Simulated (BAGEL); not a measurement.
# CH5BClP (SMILES CB(P)Cl) at 4 levels

We compute a comparison of 4 runs (HF/STO-3G, HF/3-21G, HF/6-31G*, HF/cc-pVDZ) of CH5BClP. 

Program for the calculation: BAGEL 1.2.2.

2 further runs of the same task are left out: 2 set aside as unsound or not needed.

## (1) The molecule

The species is CH5BClP (9 atoms), meant as a singlet with charge 0. As SMILES, `CB(P)Cl`. One bond was lengthened or shortened from a relaxed shape.

Bond lengths: C1–B2 1.579 Å, B2–P3 1.903 Å, B2–Cl4 1.712 Å, C1–H5 1.091 Å, C1–H6 1.252 Å, C1–H7 1.087 Å, P3–H8 1.382 Å, P3–H9 1.381 Å. Some angles: C1–B2–P3 121.7°, C1–B2–Cl4 120.2°, P3–B2–Cl4 117.6°, B2–C1–H5 109.3°, B2–C1–H6 112.5°, B2–C1–H7 113.4°, B2–P3–H8 98.4°, B2–P3–H9 98.6°, H5–C1–H6 105.8°, H5–C1–H7 107.2°.

## (2) The energy at HF/STO-3G (density fitting with qzvpp-jkfit) (run 1)

File job.json:

```json
{ "bagel": [

{
  "title": "molecule",
  "basis": "sto-3g",
  "df_basis": "qzvpp-jkfit",
  "angstrom": true,
  "geometry": [
    { "atom": "C", "xyz": [   -0.104106,    1.096927,   -0.663025 ] },
    { "atom": "B", "xyz": [   -0.220316,   -0.470333,   -0.514185 ] },
    { "atom": "P", "xyz": [    0.906064,   -1.449903,    0.666615 ] },
    { "atom": "Cl", "xyz": [   -1.229386,   -1.363993,   -1.569735 ] },
    { "atom": "H", "xyz": [    0.849224,    1.345877,   -1.132305 ] },
    { "atom": "H", "xyz": [   -0.103370,    1.684690,    0.442660 ] },
    { "atom": "H", "xyz": [   -0.888036,    1.532357,   -1.277325 ] },
    { "atom": "H", "xyz": [   -0.025446,   -2.363703,    1.122085 ] },
    { "atom": "H", "xyz": [    0.814614,   -0.625403,    1.771165 ] }
  ]
},
{
  "title": "hf"
},
{
  "title": "print",
  "file": "orbitals.molden",
  "orbitals": true
}

]}
```

Launch:

```console
$ BAGEL_NUM_THREADS=1 BAGEL job.json > job.out
```

Log:

```text
* using 1 threads per process

  ===============================================================
  ===============================================================

  *** Geometry ***

  { "atom" : "C", "xyz" : [     -0.196732,      2.072892,     -1.252936 ] },
  { "atom" : "B", "xyz" : [     -0.416337,     -0.888801,     -0.971669 ] },
  { "atom" : "P", "xyz" : [      1.712213,     -2.739920,      1.259720 ] },
  { "atom" : "Cl", "xyz" : [     -2.323203,     -2.577573,     -2.966369 ] },
  { "atom" : "H", "xyz" : [      1.604801,      2.543339,     -2.139746 ] },
  { "atom" : "H", "xyz" : [     -0.195341,      3.183603,      0.836506 ] },
  { "atom" : "H", "xyz" : [     -1.678145,      2.895735,     -2.413794 ] },
  { "atom" : "H", "xyz" : [     -0.048086,     -4.466751,      2.120433 ] },
  { "atom" : "H", "xyz" : [      1.539397,     -1.181840,      3.347017 ] },

  Number of auxiliary basis functions:      496

  Since a DF basis is specified, we compute 2- and 3-index integrals:
    o Being stored without compression. Storage requirement is 0.004 GB

  Number of basis functions:       33
  Number of electrons      :       48

    * METHOD: MOLECULE                             0.18

  *** RHF ***

  === Nuclear Repulsion ===
   184.5731578703

      * DIIS with orbital gradients will be used.

  === RHF iteration (sto-3g) ===
      0       -856.16441922          0.01040838           0.03
      1       -856.21619280          0.00300995           0.03
      2       -856.22031499          0.00077119           0.03
      3       -856.22070797          0.00007956           0.03
      4       -856.22071292          0.00002304           0.03
      5       -856.22071336          0.00000444           0.03
      6       -856.22071337          0.00000104           0.03
      7       -856.22071337          0.00000027           0.03
      8       -856.22071337          0.00000010           0.03
      9       -856.22071337          0.00000003           0.03
     10       -856.22071337          0.00000001           0.03
     11       -856.22071338          0.00000000           0.03
    * SCF iteration converged.

    * Permanent dipole moment:
           (   -0.234551,    -0.446831,    -0.534324) a.u.

    * METHOD: HF                                   0.44

    * METHOD: PRINT                                0.00

  ===============================================================
```

Wall time 0.78 s (1 thread of Arm Neoverse V2, shared host).

## (3) The energy at HF/3-21G (density fitting with qzvpp-jkfit) (run 2)

File input.json:

```json
{ "bagel" : [

{
  "title" : "molecule",
  "basis" : "3-21g",
  "df_basis" : "qzvpp-jkfit",
  "angstrom" : true,
  "geometry" : [
    { "atom" : "C", "xyz" : [      -0.104106,       1.096927,      -0.663025 ] },
    { "atom" : "B", "xyz" : [      -0.220316,      -0.470333,      -0.514185 ] },
    { "atom" : "P", "xyz" : [       0.906064,      -1.449903,       0.666615 ] },
    { "atom" : "Cl", "xyz" : [      -1.229386,      -1.363993,      -1.569735 ] },
    { "atom" : "H", "xyz" : [       0.849224,       1.345877,      -1.132305 ] },
    { "atom" : "H", "xyz" : [      -0.103370,       1.684690,       0.442660 ] },
    { "atom" : "H", "xyz" : [      -0.888036,       1.532357,      -1.277325 ] },
    { "atom" : "H", "xyz" : [      -0.025446,      -2.363703,       1.122085 ] },
    { "atom" : "H", "xyz" : [       0.814614,      -0.625403,       1.771165 ] }
  ]
},

{
  "title" : "hf"
},

{
  "title" : "print",
  "file" : "orbitals.molden",
  "orbitals" : true
}

]}
```

Launch:

```console
$ BAGEL_NUM_THREADS=1 BAGEL input.json > input.out
```

Log:

```text
* using 1 threads per process

  ===============================================================
  ===============================================================

  *** Geometry ***

  { "atom" : "C", "xyz" : [     -0.196732,      2.072892,     -1.252936 ] },
  { "atom" : "B", "xyz" : [     -0.416337,     -0.888801,     -0.971669 ] },
  { "atom" : "P", "xyz" : [      1.712213,     -2.739920,      1.259720 ] },
  { "atom" : "Cl", "xyz" : [     -2.323203,     -2.577573,     -2.966369 ] },
  { "atom" : "H", "xyz" : [      1.604801,      2.543339,     -2.139746 ] },
  { "atom" : "H", "xyz" : [     -0.195341,      3.183603,      0.836506 ] },
  { "atom" : "H", "xyz" : [     -1.678145,      2.895735,     -2.413794 ] },
  { "atom" : "H", "xyz" : [     -0.048086,     -4.466751,      2.120433 ] },
  { "atom" : "H", "xyz" : [      1.539397,     -1.181840,      3.347017 ] },

  Number of auxiliary basis functions:      496

  Since a DF basis is specified, we compute 2- and 3-index integrals:
    o Being stored without compression. Storage requirement is 0.012 GB

  Number of basis functions:       54
  Number of electrons      :       48

    * METHOD: MOLECULE                             0.19

  *** RHF ***

  === Nuclear Repulsion ===
   184.5731578703

      * DIIS with orbital gradients will be used.

  === RHF iteration (3-21g) ===
      0       -861.34091349          0.01392398           0.05
      1       -861.40427875          0.00420643           0.05
      2       -861.41018040          0.00114973           0.05
      3       -861.41083067          0.00015743           0.05
      4       -861.41085245          0.00004005           0.05
      5       -861.41085396          0.00001154           0.05
      6       -861.41085406          0.00000355           0.05
      7       -861.41085408          0.00000117           0.05
      8       -861.41085408          0.00000042           0.05
      9       -861.41085408          0.00000015           0.05
     10       -861.41085408          0.00000004           0.05
     11       -861.41085408          0.00000002           0.05
     12       -861.41085408          0.00000001           0.05
    * SCF iteration converged.

    * Permanent dipole moment:
           (    0.025726,    -0.635276,    -0.465968) a.u.

    * METHOD: HF                                   0.79

    * METHOD: PRINT                                0.01

  ===============================================================
```

It took 1.2 s on 1 thread of Arm Neoverse V2, shared host.

Run 3 isn't shown in full; the table further down has it.

## (4) The energy at HF/cc-pVDZ (density fitting with qzvpp-jkfit) (run 4)

File input.json:

```json
{ "bagel" : [

{
  "title" : "molecule",
  "basis" : "cc-pvdz.json",
  "df_basis" : "qzvpp-jkfit",
  "angstrom" : "true",
  "geometry" : [
    { "atom" : "C", "xyz" : [   -0.104106,    1.096927,   -0.663025 ] },
    { "atom" : "B", "xyz" : [   -0.220316,   -0.470333,   -0.514185 ] },
    { "atom" : "P", "xyz" : [    0.906064,   -1.449903,    0.666615 ] },
    { "atom" : "Cl", "xyz" : [   -1.229386,   -1.363993,   -1.569735 ] },
    { "atom" : "H", "xyz" : [    0.849224,    1.345877,   -1.132305 ] },
    { "atom" : "H", "xyz" : [   -0.103370,    1.684690,    0.442660 ] },
    { "atom" : "H", "xyz" : [   -0.888036,    1.532357,   -1.277325 ] },
    { "atom" : "H", "xyz" : [   -0.025446,   -2.363703,    1.122085 ] },
    { "atom" : "H", "xyz" : [    0.814614,   -0.625403,    1.771165 ] }
  ]
},
{ "title" : "hf" },
{ "title" : "print", "file" : "orbitals.molden", "orbitals" : "true" }

]}
```

The basis set cc-pVDZ is read from a file made from the Basis Set Exchange's data (not shown).

Launch:

```console
$ BAGEL_NUM_THREADS=1 BAGEL input.json > input.out
```

Log:

```text
* using 1 threads per process

  ===============================================================
  ===============================================================

  *** Geometry ***

  { "atom" : "C", "xyz" : [     -0.196732,      2.072892,     -1.252936 ] },
  { "atom" : "B", "xyz" : [     -0.416337,     -0.888801,     -0.971669 ] },
  { "atom" : "P", "xyz" : [      1.712213,     -2.739920,      1.259720 ] },
  { "atom" : "Cl", "xyz" : [     -2.323203,     -2.577573,     -2.966369 ] },
  { "atom" : "H", "xyz" : [      1.604801,      2.543339,     -2.139746 ] },
  { "atom" : "H", "xyz" : [     -0.195341,      3.183603,      0.836506 ] },
  { "atom" : "H", "xyz" : [     -1.678145,      2.895735,     -2.413794 ] },
  { "atom" : "H", "xyz" : [     -0.048086,     -4.466751,      2.120433 ] },
  { "atom" : "H", "xyz" : [      1.539397,     -1.181840,      3.347017 ] },

  Number of auxiliary basis functions:      496

  Since a DF basis is specified, we compute 2- and 3-index integrals:
    o Being stored without compression. Storage requirement is 0.031 GB

  Number of basis functions:       89
  Number of electrons      :       48

    * METHOD: MOLECULE                             0.25

  *** RHF ***

  === Nuclear Repulsion ===
   184.5731578703

      * DIIS with orbital gradients will be used.

  === RHF iteration (cc-pvdz.json) ===
      0       -865.60805296          0.01198517           0.09
      1       -865.72347275          0.00514534           0.09
      2       -865.74132176          0.00144448           0.09
      3       -865.74340963          0.00027841           0.09
      4       -865.74349498          0.00009474           0.09
      5       -865.74350942          0.00002885           0.09
      6       -865.74351110          0.00001036           0.09
      7       -865.74351133          0.00000399           0.09
      8       -865.74351137          0.00000120           0.09
      9       -865.74351137          0.00000041           0.09
     10       -865.74351137          0.00000017           0.09
     11       -865.74351137          0.00000005           0.09
     12       -865.74351137          0.00000002           0.09
     13       -865.74351137          0.00000001           0.09
    * SCF iteration converged.

    * Permanent dipole moment:
           (    0.071751,    -0.458107,    -0.239121) a.u.

    * METHOD: HF                                   1.44

    * METHOD: PRINT                                0.01

  ===============================================================
```

Run time: 1.9 s. Hardware: 1 thread of Arm Neoverse V2, shared host; peak memory 0.13 GiB.

## (5) All runs side by side

```csv
run,level,energy (Eh),dipole moment (D),HOMO energy (eV),LUMO energy (eV),wall time
1,HF/STO-3G (density fitting with qzvpp-jkfit),-856.220713,1.87,-7.77,6.14,0.78 s
2,HF/3-21G (density fitting with qzvpp-jkfit),-861.410854,2.00,-10.10,2.31,1.2 s
3,"HF/6-31G* (density fitting with qzvpp-jkfit, spherical functions)",-865.691184,1.44,-9.96,2.56,1.6 s
4,HF/cc-pVDZ (density fitting with qzvpp-jkfit),-865.743511,1.33,-9.92,2.51,1.9 s
```

## (6) Outcome

| quantity | value |
| --- | --- |
| run 4: total energy | -865.74351 Eh |
| run 4: dipole moment | 1.33 D |
| run 4: HOMO energy | -9.92 eV |
| run 4: LUMO energy | 2.51 eV |
| run 4: HOMO–LUMO gap | 12.43 eV |

What this shows: The dipole moment (its size) runs from 1.33 D (HF/cc-pVDZ) to 2.00 D (HF/3-21G). The HOMO–LUMO gap runs from 12.41 eV (HF/3-21G) to 13.91 eV (HF/STO-3G). In run 1 the basis is minimal, so the values are rough. All runs together took 5.5 s, the longest 1.9 s.
